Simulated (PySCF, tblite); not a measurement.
# C2H5GaN2: geometry, infrared bands, NMR shifts and spin-spin couplings

Aim: predict the infrared bands, NMR shifts and spin-spin couplings of C2H5GaN2 (`[H]/N=[CH]\[GaH2-][N+]#C`).

Programs: tblite 0.8.0 and PySCF 2.14.0, with density-fitted response routines of our own. Each step states its level of theory. These are calculated values for one molecule in the gas phase, unless marked as measured. Atoms count from 0, in the outputs and in this text.

### 1 Starting geometry

10 atoms, charge 0, multiplicity 1; geometry from: force field or distance geometry start.

Bonds of the start (Å): C0–N1 1.17, N1–Ga2 1.86, Ga2–C3 1.97, C3–N4 1.29, C0–H5 1.05, Ga2–H6 1.60, Ga2–H7 1.60, C3–H8 1.09, N4–H9 1.04.

### 2 Geometry optimisation with GFN2-xTB

What the job is given:

```
{"job": {"kind": "relax", "xc": "GFN2-xTB", "basis": "xTB"}, "charge": 0, "multiplicity": 1}
C      2.701700     0.628700     0.055600
N      1.651200     0.110100    -0.016200
Ga     0.006000    -0.754800    -0.124900
C     -1.365700     0.660800    -0.025000
N     -2.552700     0.390900    -0.462000
H      3.627100     1.123200     0.101700
H     -0.120800    -1.825400     1.056900
H     -0.121800    -1.404700    -1.582300
H     -1.136500     1.635700     0.417100
H     -2.679600    -0.560000    -0.854900
```

On the command line:

```bash
$ OMP_NUM_THREADS=1 python probes_run.py task.json out
```

This one command runs all jobs of the session in turn.

**Question.** This job is followed by: GFN2-xTB harmonic vibrations, gas phase; GIAO PBE0/pcSseg-1 NMR shielding, non-relativistic, gas phase; B3LYP/pcJ-1 Ga:pcSseg-1 indirect spin-spin coupling, non-relativistic, gas phase. Predict these results of the whole session: strongest single infrared mode (GFN2-xTB); zero-point energy (GFN2-xTB); 13C shifts against TMS (PBE0/pcSseg-1); 1H shifts against TMS (PBE0/pcSseg-1, means over atoms taken as alike); 15N shifts against NH3 (PBE0/pcSseg-1); shieldings of Ga (PBE0/pcSseg-1); largest coupling of the table (B3LYP/pcSseg-1+pcJ-1).

The runs gave:

```
                                                              quantity                         value
                             strongest single infrared mode (GFN2-xTB)         1744 cm⁻¹, 541 km/mol
                                          zero-point energy (GFN2-xTB)                 36.0 kcal/mol
                                13C shifts against TMS (PBE0/pcSseg-1)              205.9, 124.0 ppm
1H shifts against TMS (PBE0/pcSseg-1, means over atoms taken as alike)  13.41, 10.04, 4.06, 3.95 ppm
                                15N shifts against NH3 (PBE0/pcSseg-1)              462.5, 260.6 ppm
                                      shieldings of Ga (PBE0/pcSseg-1)                Ga2 1574.7 ppm
                  largest coupling of the table (B3LYP/pcSseg-1+pcJ-1)       1J(C,H) C0–H5, 306.4 Hz
```

**Reading.** Over 118 steps the energy fell by 0.410 eV; of the close pairs, N1–Ga2 changed most, 1.862 to 2.001 Å. No mode is imaginary among the 24: a minimum at this level. The strongest single mode, at 1744 cm⁻¹, moves mainly H6 and H7. Unscaled tight-binding wavenumbers are off by several per cent, some by more. Its intensities can rank the bands wrongly. At PBE0/pcSseg-1: The largest span, 870 ppm, is at N4, where the paramagnetic term is -518 ppm. Of the pairs tabulated at B3LYP/pcSseg-1+pcJ-1, C0–H5 couples most strongly (306.4 Hz; Fermi contact 307.4 Hz). Couplings across rotatable bonds belong to this one conformer; where others are populated, the observed values are averages. Spin-orbit coupling is left out, which matters for shieldings and couplings at and beside the heavy atoms.

Time and hardware: inputs of 10 atoms; wall time on one thread of Arm Neoverse N1. For example: PBE0/pcSseg-1 NMR shielding in PySCF, 26 s. The hosts were shared with other jobs, which can slow a run.
